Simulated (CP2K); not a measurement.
**CH5AlFN (SMILES C[NH][AlH][F]) at MNDOD**

What is the vertical singlet–triplet gap of CH5AlFN at MNDOD? 

Program for the calculation: CP2K 2026.2.

2 further runs of the same task are left out: 2 set aside as unsound or not needed.

### Step 1. The system as given

The species is CH5AlFN (9 atoms), meant as a singlet with charge 0. As SMILES, `C[NH][AlH][F]`. The shape is that of a PBE0-D4/def2-TZVP optimisation. This is one conformer, not always the lowest.

Bond lengths: C1–N2 1.448 Å, N2–Al3 1.758 Å, Al3–F4 1.652 Å, C1–H5 1.096 Å, C1–H6 1.093 Å, C1–H7 1.096 Å, N2–H8 1.009 Å, Al3–H9 1.571 Å. Some angles: C1–N2–Al3 127.2°, N2–Al3–F4 117.9°, C1–N2–H8 112.3°, Al3–N2–H8 120.5°, N2–C1–H5 112.3°, N2–C1–H6 110.0°, N2–C1–H7 112.3°, N2–Al3–H9 122.1°, F4–Al3–H9 120.1°, H5–C1–H6 107.1°.

### Step 2. A single-point energy at MNDOD

File mol.inp:

```
&GLOBAL
  PROJECT mol
  RUN_TYPE ENERGY
  PRINT_LEVEL MEDIUM
&END GLOBAL

&FORCE_EVAL
  METHOD Quickstep
  &DFT
    # Quickstep
    &QS
      METHOD MNDOD
      EPS_DEFAULT 1.0E-10
      &SE
        &COULOMB
          CUTOFF [angstrom] 50
          RC_RANGE [angstrom] 0
        &END COULOMB
        &EXCHANGE
          CUTOFF [angstrom] 50
          RC_RANGE [angstrom] 0
        &END EXCHANGE
      &END SE
    &END QS
    &POISSON
      PERIODIC NONE
      POISSON_SOLVER ANALYTIC
    &END POISSON
    # SCF settings
    &SCF
      SCF_GUESS ATOMIC
      EPS_SCF 1.0E-07
      MAX_SCF 100
      ADDED_MOS 8
      &DIAGONALIZATION
        ALGORITHM STANDARD
      &END DIAGONALIZATION
      &MIXING
        METHOD DIRECT_P_MIXING
        ALPHA 0.4
      &END MIXING
    &END SCF
    &PRINT
      &MOMENTS
        PERIODIC F
        REFERENCE COM
        MAX_MOMENT 1
      &END MOMENTS
      &MO ON
        ENERGIES T
        OCCUPATION_NUMBERS T
        NDIGITS 6
        &EACH
          QS_SCF 0
        &END EACH
        ADD_LAST NUMERIC
      &END MO
      &HIRSHFELD OFF
      &END HIRSHFELD
    &END PRINT
  &END DFT
  # structure
  &SUBSYS
    # box in angstrom
    &CELL
      ABC 14.7 15.9 16.1
      PERIODIC NONE
    &END CELL
    &COORD
      C      7.058700     9.164750     6.891550
      N      7.547700     7.887850     7.368350
      Al     8.207500     7.528550     8.957850
      F      8.700300     5.980750     9.256950
      H      5.999700     9.126750     6.611250
      H      7.155800     9.919250     7.676850
      H      7.621900     9.528650     6.024550
      H      7.476200     7.164350     6.668850
      H      8.335500     8.625050    10.075450
    &END COORD
  &END SUBSYS
&END FORCE_EVAL
```

Run with:

```sh
$ OMP_NUM_THREADS=1 cp2k.psmp -i mol.inp > mol.out 2>&1
```

Output:

```text
CP2K| version string:                                       CP2K version 2026.2
[...]
 GLOBAL| Method name                                                        CP2K
[...]
 GLOBAL| Run type                                                         ENERGY
[...]
                             - Atoms:                                          9
[...]
                             - Spherical basis functions:                     26
[...]
 Number of electrons:                                                         24
[...]
     1 P_Mix/Diag. 0.40E+00    0.0     0.79371579       -28.2425427428 -2.82E+01
[...]
    16 DIIS/Diag.  0.75E-07    0.0     0.00000008       -34.4542413222 -6.39E-14
  *** SCF run converged in    16 steps ***
  Core-core repulsion energy [eV]:                           1324.46607901393236
  Core Hamiltonian energy [eV]:                             -1539.14022959618546
  Two-electron integral energy [eV]:                        -1445.74687104774466
  Electronic energy [eV]:                                   -2262.01366512005779
  Total energy [eV]:                                         -937.54758610612532
  Atomic reference energy [eV]:                               932.61529923457931
  Heat of formation [kcal/mol]:                              -113.74124633363336
[...]
 SE_DIPOLE| Moment [Debye]          0.81922894      -0.72094374       1.78151282
 SE_DIPOLE| Derivative [a.u.]       0.00000000       0.00000000       0.00000000
 ENERGY| Total FORCE_EVAL ( QS ) energy [hartree]            -34.454241322248414
[...]
```

Run time: 0.44 s. Hardware: 1 thread of Arm Neoverse N1, shared host; peak memory 0.14 GiB.

### Step 3. The triplet at the same level

File job.inp:

```
&GLOBAL
 PROJECT_NAME job
 RUN_TYPE ENERGY
 PRINT_LEVEL MEDIUM
&END GLOBAL

&FORCE_EVAL
 METHOD Quickstep
 &DFT
  MULTIPLICITY 3
  UNRESTRICTED_KOHN_SHAM T
  &QS
   METHOD MNDOD
   EPS_DEFAULT 1.0E-10
   &SE
    &COULOMB
     CUTOFF [angstrom] 50
     RC_RANGE [angstrom] 0
    &END COULOMB
    &EXCHANGE
     CUTOFF [angstrom] 50
     RC_RANGE [angstrom] 0
    &END EXCHANGE
   &END SE
  &END QS
  &POISSON
   PERIODIC NONE
   POISSON_SOLVER ANALYTIC
  &END POISSON
  &SCF
   SCF_GUESS ATOMIC
   EPS_SCF 1.0E-07
   MAX_SCF 30
   &OT
    MINIMIZER DIIS
    PRECONDITIONER FULL_ALL
   &END OT
   &OUTER_SCF
    EPS_SCF 1.0E-07
    MAX_SCF 5
   &END OUTER_SCF
  &END SCF
  &PRINT
   &MOMENTS
    PERIODIC F
    REFERENCE COM
    MAX_MOMENT 1
   &END MOMENTS
   &MO_CUBES
    NLUMO 3
    NHOMO -1
    WRITE_CUBE F
   &END MO_CUBES
   &HIRSHFELD OFF
   &END HIRSHFELD
  &END PRINT
 &END DFT
 ! atoms, cell and kinds
 &SUBSYS
  ! vacuum box
  &CELL
   ABC 14.7 15.9 16.1
   PERIODIC NONE
  &END CELL
  &COORD
   C      7.058700     9.164750     6.891550
   N      7.547700     7.887850     7.368350
   Al     8.207500     7.528550     8.957850
   F      8.700300     5.980750     9.256950
   H      5.999700     9.126750     6.611250
   H      7.155800     9.919250     7.676850
   H      7.621900     9.528650     6.024550
   H      7.476200     7.164350     6.668850
   H      8.335500     8.625050    10.075450
  &END COORD
 &END SUBSYS
&END FORCE_EVAL
```

Run with:

```sh
$ OMP_NUM_THREADS=1 cp2k.psmp -i job.inp -o job.out
```

Output:

```text
CP2K| version string:                                       CP2K version 2026.2
[...]
 GLOBAL| Method name                                                        CP2K
[...]
 GLOBAL| Run type                                                         ENERGY
[...]
                             - Atoms:                                          9
[...]
                             - Spherical basis functions:                     26
[...]
 Number of electrons:                                                         13
[...]
     1 OT DIIS     0.15E+00    0.0     0.14884917       -29.9085656965 -2.99E+01
[...]
    26 OT DIIS     0.15E+00    0.0     0.00000009       -34.2909522718 -2.73E-12
  *** SCF run converged in    26 steps ***
  Core-core repulsion energy [eV]:                           1324.46607901393236
  Core Hamiltonian energy [eV]:                             -1522.12314887487901
  Two-electron integral energy [eV]:                        -1470.89439042752747
  Electronic energy [eV]:                                   -2257.57034408864274
  Total energy [eV]:                                         -933.10426507471038
  Atomic reference energy [eV]:                               932.61529923457931
  Heat of formation [kcal/mol]:                               -11.27582103788805
[...]
 SE_DIPOLE| Moment [Debye]          1.23189724      -0.85747468       2.83345920
 SE_DIPOLE| Derivative [a.u.]       0.00000000       0.00000000       0.00000000
 *** WARNING in qs_scf_post_se.F:140 :: Printing of MO cube files not ***
 *** implemented for Semi-Empirical method.                           ***
 ENERGY| Total FORCE_EVAL ( QS ) energy [hartree]            -34.290952271796669
[...]
```

It took 1.7 s on 1 thread of Arm Neoverse N1, shared host; peak memory 0.14 GiB.

### Step 4. What came out

Level: MNDOD.

```
                                        quantity            value
                           singlet: total energy     -34.45424 Eh
                          singlet: dipole moment           2.09 D
                            singlet: HOMO energy        -10.72 eV
                            singlet: LUMO energy          0.82 eV
                          singlet: HOMO–LUMO gap         11.54 eV
                      singlet: heat of formation  -113.7 kcal/mol
                           triplet: total energy     -34.29095 Eh
                          triplet: dipole moment           3.21 D
                      triplet: heat of formation   -11.3 kcal/mol
vertical energy of the triplet above the singlet         4.443 eV
```

In words: At this shape the triplet lies 4.44 eV (102 kcal/mol) above the singlet.
